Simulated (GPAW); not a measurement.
The system is Ti2O.

```
Ti O
1.0
     2.91940    0.00000    0.00000
    -1.45970    2.52827    0.00000
     0.00000    0.00000    4.71300
Ti O
2 1
Cartesian
  0.0000 1.6855 3.3993
  1.4597 0.8428 1.3137
  0.0000 0.0000 0.0000
```

```yaml
Program: GPAW 26.7.0
Task: single point
Functional: PBEsol
Potentials_or_basis: PAW data sets generated in the run's folder for this functional
Cutoff: 800 eV
Basis: pw
k_mesh: 10 × 10 × 6
Occupations: fermi-dirac, width 0.05 eV
Spin: no spin polarisation
```

On this cell: pressure 5.3 GPa; largest force 1.273 eV/Å; band gap on the k mesh none (metal or under the smearing width).

The same run follows on a disturbed copy (atoms moved at random, drawn with an rms of 0.05 Å):

```xyz
3
Lattice="2.9194 0.0000 0.0000 -1.4597 2.5283 0.0000 0.0000 0.0000 4.7130" Properties=species:S:1:pos:R:3 pbc="T T T"
Ti    0.0328    1.6730    3.4365
Ti    1.4610    0.8678    1.3371
O     0.0205    0.0285    0.0058
```

**Question.** What does the disturbed cell give?

**Answer.** The energy (extrapolated to zero smearing) moves by -2.2 meV/atom; pressure 5.4 GPa; largest force 1.281 eV/Å; band gap on the k mesh none (metal or under the smearing width).

Forces on the atoms (eV/Å):
```
Ti  -0.077  0.211  0.944
Ti   0.106 -0.003 -1.277
O   -0.030 -0.208  0.333
```

Stress tensor (GPa, compression positive):
```
 4.12 -0.32  0.10
-0.32  3.69 -0.33
 0.10 -0.33  8.36
```

Caveats: semilocal functionals often make such compounds metallic where correlation or magnetic order opens a gap, which also shifts bond lengths; forces of over 1 eV/Å show positions far from the minimum, so gaps and moduli don't describe the material at rest (some runs).

Timing: of two timed runs behind this (PBEsol single point; inputs of 3 atoms), the shorter took 48 s of wall time and the longer 3.6 min, on one thread of Arm Neoverse V2. The hosts were shared, so the times are rough.
